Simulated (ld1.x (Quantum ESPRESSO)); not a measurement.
# Nd: generating and testing a TM potential

Do these settings give a usable potential? It is generated, then checked for transferability, scattering, ghosts and hardness.

The numbers are computed with ld1.x (Quantum ESPRESSO) 7.5 (PBE, scalar-relativistic, spin-unpolarised reference atom).

1 further run of the same task is left out (set aside as unsound or not needed).

## 1. The design

Typed settings, in words:

| Property | Result |
| --- | --- |
| element | neodymium (Nd, Z = 60) |
| type | norm-conserving Troullier–Martins (Kleinman–Bylander form) |
| frozen core | [Kr] 4d10 |
| valence charge | 14 |
| reference configuration | 4f4 5s2 5p6 5d0 6s1.5 6p0 (charge +0.5) |
| partial waves | 5s (bound): rc 2.10 bohr; 5p (bound): rc 2.60 bohr; 5d (bound, empty): rc 2.80 bohr; 4f (bound): rc 1.15 bohr |
| occupied shells without a wave | 6s |
| local potential | all-electron potential smoothed inside 2.30 bohr (lloc = -1) |
| core correction | Bessel-smoothed model core inside 0.65 bohr |

The nodes and maxima of the atom's own shells, from an earlier all-electron run, set the scale for the radii.

All-electron outer shells of the reference configuration (PBE, scalar-relativistic, ld1.x):

```csv
shell,level (eV),outermost node (bohr),outermost maximum (bohr)
4p,-228.76,0.32,0.59
4d,-119.47,0.29,0.62
5s,-43.30,0.72,1.32
5p,-24.93,0.77,1.50
6s,-5.78,1.77,3.69
4f,-4.56,–,0.67
5d,-4.49,0.88,2.21
6p,-3.16,2.12,4.74
```

## 2. Generating the potential

The input, Nd.in:

```
 &input
   title='Nd', zed=60., rel=1, dft='PBE', iswitch=3,
   config='[Xe] 4f4 5d0 6s1.5 6p0',
   nld=4, rlderiv=3.05, eminld=-5.0, emaxld=5.0, deld=0.02
 /
 &inputp
   pseudotype=2, tm=.true., lloc=-1, rcloc=2.30,
   nlcc=.true., new_core_ps=.true., rcore=0.65,
   file_pseudopw='Nd.UPF', file_wfcaegen='ae.wfc', file_wfcncgen='nc.wfc', file_beta='beta', file_chi='chi'
 /
4
5S  1  0   2.00   0.00  2.10  2.10  0.0
5P  2  1   6.00   0.00  2.60  2.60  0.0
5D  3  2   0.00   0.00  2.80  2.80  0.0
4F  4  3   4.00   0.00  1.15  1.15  0.0
 &test
   configts(1)='4f4 5s2 5p6 5d0 6s1.5 6p0'
 /
```

Launch:

```
ld1.x < Nd.in > Nd.out
```

Output in Nd.out (without the banner and most projector matrices):

```text
     Program LD1 v.7.5
     --------------------------- All-electron run ----------------------------

     Nd
     scalar relativistic calculation

     atomic number is 60.00
     dft =PBE   lsd =0 sic =0 latt =0  beta=0.20 tr2=1.0E-14
     Exchange-correlation= PBE
                           (   1   4   3   4   0   0   0)
     mesh =1257 r(mesh) = 100.04854 a.u. xmin = -7.00 dx = 0.01250
     1 Ry =  13.60569312 eV, c = 137.03599908

     n l     nl                  e(Ry)          e(Ha)          e(eV)
     1 0     1S 1( 2.00)     -3190.3260     -1595.1630    -43406.5959
     2 0     2S 1( 2.00)      -516.1844      -258.0922     -7023.0461
     2 1     2P 1( 6.00)      -461.4360      -230.7180     -6278.1563
     3 0     3S 1( 2.00)      -112.1483       -56.0741     -1525.8552
     3 1     3P 1( 6.00)       -94.8848       -47.4424     -1290.9740
     4 0     4S 1( 2.00)       -22.4666       -11.2333      -305.6743
     4 1     4P 1( 6.00)       -16.8138        -8.4069      -228.7639
     3 2     3D 1(10.00)       -70.9462       -35.4731      -965.2716
     5 0     5S 1( 2.00)        -3.1827        -1.5913       -43.3026
     5 1     5P 1( 6.00)        -1.8320        -0.9160       -24.9260
     4 2     4D 1(10.00)        -8.7811        -4.3905      -119.4728
     4 3     4F 1( 4.00)        -0.3349        -0.1674        -4.5563
     5 2     5D 1( 0.00)        -0.3303        -0.1652        -4.4945
     6 0     6S 1( 1.50)        -0.4245        -0.2123        -5.7761
     6 1     6P 1( 0.00)        -0.2320        -0.1160        -3.1561

     final scf error:  8.8E-15 reached in  29 iterations

     Etot =  -19247.806210 Ry,   -9623.903105 Ha, -261879.744587 eV

     Ekin =   20486.957562 Ry,   10243.478781 Ha,  278739.257608 eV
     Encl =  -46736.876146 Ry,  -23368.438073 Ha, -635887.594369 eV
     Eh   =    7446.241637 Ry,    3723.120819 Ha,  101311.278638 eV
     Exc  =    -444.129263 Ry,    -222.064632 Ha,   -6042.686464 eV

     normalization and overlap integrals

     s(1S/1S) =  1.000000  <r> =   0.0236  <r2> =    0.0008  r(max) =   0.0151
     s(2S/2S) =  1.000000  <r> =   0.1010  <r2> =    0.0120  r(max) =   0.0857
     s(2P/2P) =  1.000000  <r> =   0.0888  <r2> =    0.0096  r(max) =   0.0693
     s(3S/3S) =  1.000000  <r> =   0.2663  <r2> =    0.0810  r(max) =   0.2449
     s(3P/3P) =  1.000000  <r> =   0.2645  <r2> =    0.0811  r(max) =   0.2389
     s(4S/4S) =  1.000000  <r> =   0.6073  <r2> =    0.4161  r(max) =   0.5659
     s(4P/4P) =  1.000000  <r> =   0.6431  <r2> =    0.4703  r(max) =   0.5875
     s(3D/3D) =  1.000000  <r> =   0.2417  <r2> =    0.0688  r(max) =   0.1956
     s(5S/5S) =  1.000000  <r> =   1.4729  <r2> =    2.4406  r(max) =   1.3240
     s(5P/5P) =  1.000000  <r> =   1.7272  <r2> =    3.3904  r(max) =   1.5003
     s(4D/4D) =  1.000000  <r> =   0.7071  <r2> =    0.5803  r(max) =   0.6176
     s(4F/4F) =  1.000000  <r> =   1.1178  <r2> =    1.7689  r(max) =   0.6657
     s(5D/5D) =  1.000000  <r> =   3.0575  <r2> =   11.3374  r(max) =   2.2104
     s(6S/6S) =  1.000000  <r> =   4.2101  <r2> =   19.9814  r(max) =   3.6901
     s(6P/6P) =  1.000000  <r> =   5.5011  <r2> =   34.2040  r(max) =   4.7382

     ------------------------ End of All-electron run ------------------------

     --------------------- Generating NC pseudopotential ---------------------

      Generating local potential from pseudized AE potential:
      Matching radius rcloc =   2.3000

      Local pseudo, rcloc= 2.295 Estimated cut-off energy=     4.68 Ry

      Computing core charge for nlcc:

       r > 0.66 : true rho core
      Core charge pseudized with two Bessel functions
      Integrated core pseudo-charge :  24.79

      Wfc   5S  rcut= 2.076  Using Troullier-Martins method

      Wfc   5P  rcut= 2.600  Using Troullier-Martins method

      Wfc   5D  rcut= 2.803  Using Troullier-Martins method

      Wfc   4F  rcut= 1.140  Using Troullier-Martins method

     ------------------- End of pseudopotential generation -------------------

     [... the all-electron block is printed once more ...]


     Computing logarithmic derivative in   3.04021
     Computing logarithmic derivative in   3.04021
     Computing the partial wave expansion
     R is outside the sphere for l=    0 j= 0.00
     R is outside the sphere for l=    1 j= 0.00
     R is outside the sphere for l=    2 j= 0.00
     R is outside the sphere for l=    3 j= 0.00

     ---------------------- Testing the pseudopotential ----------------------

     Nd
     scalar relativistic calculation

     atomic number is 60.00   valence charge is 14.00
     dft =PBE   lsd =0 sic =0 latt =0  beta=0.20 tr2=1.0E-14
     mesh =1257 r(mesh) = 100.04854 xmin = -7.00 dx = 0.01250

     n l     nl             e AE (Ry)        e PS (Ry)    De AE-PS (Ry)
     4 3     4F   1( 4.00)       -0.33488       -0.33481       -0.00007
     1 0     5S   1( 2.00)       -3.18268       -3.18269        0.00000
     2 1     5P   1( 6.00)       -1.83202       -1.83203        0.00000
     3 2     5D   1( 0.00)       -0.33034       -0.33034       -0.00000
     2 0     6S   1( 1.50)       -0.42454       -0.42155       -0.00299
     3 1     6P   1( 0.00)       -0.23197       -0.23291        0.00094

     eps = 1.6E-15  iter = 15

     Etot =  -19247.806210 Ry,   -9623.903105 Ha, -261879.744587 eV
     Etotps =  -188.287357 Ry,     -94.143678 Ha,   -2561.779994 eV

     Ekin =     107.571697 Ry,      53.785848 Ha,    1463.587494 eV
     Encl =    -237.232370 Ry,    -118.616185 Ha,   -3227.710823 eV
     Ehrt =      98.535185 Ry,      49.267592 Ha,    1340.639487 eV
     Ecxc =     -94.033494 Ry,     -47.016747 Ha,   -1279.390866 eV
     (Ecc =     -72.895087 Ry,     -36.447543 Ha,    -991.788181 eV)
     Epseu=     -63.128374 Ry,     -31.564187 Ha,    -858.905286 eV

     ---------------------- End of pseudopotential test ----------------------
```

Wall time 2 s (1 thread, shared host). This counts the later configuration tests of the new file too.

Partial waves on a coarse radial grid (AE all-electron, PS pseudo):

| r (bohr) | 4f AE | 4f PS | 5p AE | 5p PS |
| --- | --- | --- | --- | --- |
| 0.140 | 0.1191 | 0.0210 | 0.1932 | 0.0180 |
| 0.280 | 0.4848 | 0.2395 | 0.0898 | 0.0705 |
| 0.420 | 0.7865 | 0.6822 | -0.3685 | 0.1529 |
| 0.560 | 0.9299 | 0.9990 | -0.4202 | 0.2581 |
| 0.700 | 0.9519 | 1.0318 | -0.1685 | 0.3770 |
| 0.840 | 0.9088 | 0.9357 | 0.1667 | 0.4991 |
| 0.980 | 0.8381 | 0.8403 | 0.4625 | 0.6140 |
| 1.120 | 0.7600 | 0.7600 | 0.6769 | 0.7118 |
| 1.260 | 0.6836 | 0.6836 | 0.8085 | 0.7849 |
| 1.400 | 0.6123 | 0.6123 | 0.8704 | 0.8285 |
| 1.540 | 0.5472 | 0.5472 | 0.8798 | 0.8415 |
| 1.680 | 0.4887 | 0.4887 | 0.8526 | 0.8260 |
| 1.820 | 0.4365 | 0.4365 | 0.8019 | 0.7870 |
| 1.960 | 0.3901 | 0.3901 | 0.7379 | 0.7312 |
| 2.100 | 0.3491 | 0.3491 | 0.6679 | 0.6656 |
| 2.240 | 0.3130 | 0.3130 | 0.5969 | 0.5964 |
| 2.380 | 0.2812 | 0.2812 | 0.5282 | 0.5281 |
| 2.520 | 0.2531 | 0.2531 | 0.4637 | 0.4637 |
| 2.660 | 0.2284 | 0.2284 | 0.4046 | 0.4046 |
| 2.800 | 0.2066 | 0.2066 | 0.3512 | 0.3512 |
| 2.940 | 0.1872 | 0.1872 | 0.3035 | 0.3035 |
| 3.080 | 0.1701 | 0.1701 | 0.2615 | 0.2615 |
| 3.220 | 0.1549 | 0.1549 | 0.2246 | 0.2246 |
| 3.360 | 0.1413 | 0.1413 | 0.1925 | 0.1925 |
| 3.500 | 0.1292 | 0.1292 | 0.1646 | 0.1646 |
| 3.640 | 0.1183 | 0.1183 | 0.1405 | 0.1405 |

(Continued in part 2 of 2.)
